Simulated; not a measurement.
# CH5AlF2O: the cost of one run

Program: an electronic-structure code, Gaussian basis. Level of theory: PBE0-D4, def2-SVP first, then def2-TZVP. These are calculated values, not measurements.

152 further runs of the same task are left out: 152 set aside as unsound or not needed. Runs told in other sessions of the task aren't counted.

## Step 1: Starting geometry

The guess: 10 atoms, charge 0, spin multiplicity 1.

Atoms are counted from 1 here; the program's logs count them from 0.

Bond lengths: Al1–H2 1.667 Å, Al1–F3 1.647 Å, Al1–F4 1.646 Å, Al1–H5 1.705 Å, Al1–O6 1.726 Å, O6–C7 1.409 Å, C7–H8 1.090 Å, C7–H9 1.091 Å, C7–H10 1.091 Å. Angles: H2–Al1–F3 106.5°, H2–Al1–F4 106.9°, H2–Al1–H5 38.8°, H2–Al1–O6 84.9°, F3–Al1–F4 121.3°, F3–Al1–H5 117.7°, F3–Al1–O6 114.8°, F4–Al1–H5 118.8°, F4–Al1–O6 115.0°, H5–Al1–O6 46.0°, Al1–O6–C7 164.3°, O6–C7–H8 109.7°, O6–C7–H9 109.3°, O6–C7–H10 109.9°, H8–C7–H9 109.1°, H8–C7–H10 109.5°, H9–C7–H10 109.3°.

Geometry (Å):

```xyz
10
CH5AlF2O
Al   -1.4769    0.1123   -0.2752
H    -1.5977   -1.1239    0.8361
F    -1.9634   -0.5076   -1.7209
F    -2.2199    1.4246    0.3852
H    -0.5108   -0.8733    0.7251
O     0.2199    0.0072    0.0242
C     1.6147    0.2031    0.0068
H     1.8405    1.2557    0.1788
H     2.0724   -0.3935    0.7978
H     2.0212   -0.1045   -0.9579
```

Distances that are to change: Al1–O6 1.73 Å, H2–H5 1.12 Å, Al1–H2 1.67 Å, H5–O6 1.34 Å.

## Step 2: Relaxing the guess with the reacting distances held

File hold/in.yaml:

```yaml
crystal:
  periodic: [false, false, false]
  atoms:
    - {symbol: Al, position_ang: [-1.476900, 0.112300, -0.275200]}
    - {symbol: H, position_ang: [-1.597700, -1.123900, 0.836100]}
    - {symbol: F, position_ang: [-1.963400, -0.507600, -1.720900]}
    - {symbol: F, position_ang: [-2.219900, 1.424600, 0.385200]}
    - {symbol: H, position_ang: [-0.510800, -0.873300, 0.725100]}
    - {symbol: O, position_ang: [0.219900, 0.007200, 0.024200]}
    - {symbol: C, position_ang: [1.614700, 0.203100, 0.006800]}
    - {symbol: H, position_ang: [1.840500, 1.255700, 0.178800]}
    - {symbol: H, position_ang: [2.072400, -0.393500, 0.797800]}
    - {symbol: H, position_ang: [2.021200, -0.104500, -0.957900]}
basis:
  gaussian: {orbitals: def2-SVP}
hamiltonian: {xc: pbe0, dispersion: d4}
relax: {f_tol: 0.04, max_steps: 150, escape_saddle: false, constraints: [{distance: [0, 5]}, {distance: [1, 4]}, {distance: [0, 1]}, {distance: [4, 5]}]}
```

Started as:

```
$ dft run in.yaml --threads 4 --pin off --events-out ev --progress --plain --max-ram 9574MiB
```

**Question.** How long does this run take on 4 threads of Arm Neoverse N1, shared host?

About 31 s.
